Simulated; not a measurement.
# Monolayer of WS2, 3 atoms, biaxial strain -4.0 %

Wanted: energy and frontier levels of the defect-free cell (PBEsol, HSE06 and r²SCAN).

Program: an electronic-structure code, PAW, plane waves. These are calculated values, not measurements.

## 1. Starting point

3 atoms (1 W, 2 S); a = 3.020 Å, b = 3.020 Å, c = 18.000 Å, α = 90.00°, β = 90.00°, γ = 120.00°.

Steps to follow: (2) PBEsol relaxation at a 9×9×1 mesh, on 1 × data-centre GPU with 8 threads; (3) HSE06 single point at a 6×6×1 mesh, on 1 × data-centre GPU with 8 threads; (4) r²SCAN single point at a 6×6×1 mesh, on 1 × data-centre GPU with 8 threads.

Coordinates:

```cif
data_structure
_symmetry_space_group_name_H-M 'P 1'
_symmetry_Int_Tables_number 1
_cell_length_a 3.0195
_cell_length_b 3.0195
_cell_length_c 18.0000
_cell_angle_alpha 90.000
_cell_angle_beta 90.000
_cell_angle_gamma 120.000
_cell_volume 142.13
loop_
_atom_site_label
_atom_site_type_symbol
_atom_site_fract_x
_atom_site_fract_y
_atom_site_fract_z
_atom_site_occupancy
W1 W 0.33333 0.66667 0.50000 1
S1 S 0.66667 0.33333 0.58706 1
S2 S 0.66667 0.33333 0.41294 1
```

## 2. Relaxation of the positions (PBEsol)

in.yaml

```yaml
crystal:
  lattice:
    - [3.019523, 0.000000, 0.000000]
    - [-1.509761, 2.614984, 0.000000]
    - [0.000000, 0.000000, 18.000000]
  atoms:
    - { symbol: W, position: [0.333333, 0.666667, 0.500000] }
    - { symbol: S, position: [0.666667, 0.333333, 0.587062] }
    - { symbol: S, position: [0.666667, 0.333333, 0.412938] }
kpoints:
  mp_grid: { grid: [9, 9, 1] }
hamiltonian:
  xc: pbesol
scf:
  occupations: { method: fermi_dirac, width: 0.01 }
relax:
  f_tol: 0.03
  max_steps: 80
  escape_saddle: false
  adjacent_minimum: "off"
output:
  forces: true
  eigenvalues: true
  populations: true
```

Further steps of the session: Single point with HSE06; r²SCAN on the same atoms.

What does the calculation give? Wanted: for each run, top filled to lowest empty; top filled below vacuum; energy.

The runs gave:

```
             level         time  k points  top filled to lowest empty (eV)  top filled below vacuum (eV)  energy (eV/atom)
PBEsol, relaxation  2.7 s (GPU)     9×9×1                             1.86                          5.59        -4009.6268
             HSE06    4 s (GPU)     6×6×1                             2.37                          5.96        -4064.4143
            r²SCAN  1.7 s (GPU)     6×6×1                             1.94                          5.74        -4070.4369
```

```
     quantity                             value
   relaxation  4 recorded steps, 0.05 eV gained
largest shift      0.05 Å (S2 and others alike)
```

**Reading.** The relaxation lowers the energy by 0.05 eV; the largest shift is 0.05 Å (S2 and others alike). At the same k points, r²SCAN gives a spacing 0.43 eV smaller than the 2.37 eV of HSE06. The relaxation ran on other k points, so part of any difference from the later rows can come from the mesh. No spin–orbit coupling is included; with elements this heavy it would shift the edges.
